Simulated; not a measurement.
# TiGa2: a trial structure relaxed

Aim: relax TiGa2 from this start, cuprite type (Pn-3m, No. 224), and see where it ends.


Program: an electronic-structure code. Level of theory: DFT r2SCAN, scalar-relativistic, plane waves, PAW. These are calculated values, not measurements.

### Step 1. The system as given

The structure is cubic, space group Pn-3m (No. 224). The conventional cell has a = 4.615 Å, b = 4.615 Å, c = 4.615 Å, α = 90.00°, β = 90.00°, γ = 90.00°. Ti (site symmetry -43m) has 4 Ga at 2.00 Å as nearest neighbours. Around Ga (site symmetry -3m) lie 2 Ti at 2.00 Å.

As a file:

```cif
data_structure
_symmetry_space_group_name_H-M 'Pn-3m:1'
_symmetry_Int_Tables_number 224
_cell_length_a 4.6152
_cell_length_b 4.6152
_cell_length_c 4.6152
_cell_angle_alpha 90.000
_cell_angle_beta 90.000
_cell_angle_gamma 90.000
_cell_volume 98.30
loop_
_atom_site_label
_atom_site_type_symbol
_atom_site_symmetry_multiplicity
_atom_site_Wyckoff_symbol
_atom_site_fract_x
_atom_site_fract_y
_atom_site_fract_z
_atom_site_occupancy
Ti1 Ti 2 a 0.00000 0.00000 0.00000 1
Ga1 Ga 4 b 0.25000 0.25000 0.25000 1
```

### Step 2. Quick check of gap, pressure and forces

input.yaml reads:

```yaml
crystal:
  lattice:
    - [4.6151586285, 0.0, 0.0]
    - [0.0, 4.6151586285, 0.0]
    - [0.0, 0.0, 4.6151586285]
  atoms:
    - { symbol: Ti, position: [0.0, 0.0, 0.0] }
    - { symbol: Ti, position: [0.5, 0.5, 0.5] }
    - { symbol: Ga, position: [0.25, 0.25, 0.25] }
    - { symbol: Ga, position: [0.25, 0.75, 0.75] }
    - { symbol: Ga, position: [0.75, 0.75, 0.25] }
    - { symbol: Ga, position: [0.75, 0.25, 0.75] }
basis:
  ecutwfc: 500
kpoints:
  mp_grid: { grid: [4, 4, 4] }
hamiltonian:
  xc: r2scan
scf:
  occupations: { method: gaussian, width: 0.1 }
  lower_state_search: "off"
output:
  forces: true
  stress: true
  eigenvalues: true
```

Command:

```sh
dft run input.yaml --threads 1 --pin off --max-ram 2560MiB --backend cpu --events-out ev --progress --plain --runs-dir out
```

The log of the run (excerpt; [...] marks lines left out):

```text
Warning: RAYON_NUM_THREADS=1 ignored (pool sized by the plan → 1); use --threads N
[...]
Pseudopotentials: kind: paw
Pseudopotential: Ti, paw, valence charge 12, recommended cutoff 500 eV (meta_gga), Ti.paw
Pseudopotential: Ga, paw, valence charge 13, recommended cutoff 500 eV (meta_gga), Ga.paw
Functional definition: r2SCAN
[...]
Crystal: 6 atoms, lattice volume = 98.301 Å³
Basis set: ecut = 500 eV, 2517 PW (Γ), exchange–correlation on 144×144×144 points (64 copies of the dense FFT grid, shifted against one another)
Bands: 46, of which v1, the nominal top of the filled ones, is band 38 counted from 1 (37 counted from 0)
Symmetry: 48 space group operations
[...]
SCF converged after 9 iterations
Free energy (F): -20148.329139 eV
[...]
E sigma→0 (E₀):  -20148.297640 eV
Entropy (-TS):   -0.062998 eV (-10.500 meV/atom)
Fermi energy:    11.831842 eV
[...]
--- Forces (eV/Å), atoms counted from 1 ---
  atom   1  Ti     0.00000000     0.00000000     0.00000000
  atom   2  Ti     0.00000000     0.00000000    -0.00000000
  atom   3  Ga     0.00000000    -0.00000000     0.00000000
  atom   4  Ga     0.00000000    -0.00000000     0.00000000
  atom   5  Ga     0.00000000     0.00000000     0.00000000
  atom   6  Ga     0.00000000    -0.00000000     0.00000000
[...]
--- Stress (GPa, compression-positive) ---
       73.487955       0.000000       0.000000
        0.000000      73.487955       0.000000
       -0.000000       0.000000      73.487955
  P = ⅓ Tr σ = 73.4880 GPa (734.880 kbar)
--- Band table (eV; the first three rows and the last of 10) ---
[...]
```

Wall time 11 s (1 thread of Arm Neoverse V1, shared host); peak memory 0.58 GiB.

Read-out: pressure 73.5 GPa, largest force 0.00 eV/Å, gap on this mesh none (metal). With stress or forces this large, a rough relaxation on a coarse mesh goes ahead of the careful one.

[end of part 1 of 3]
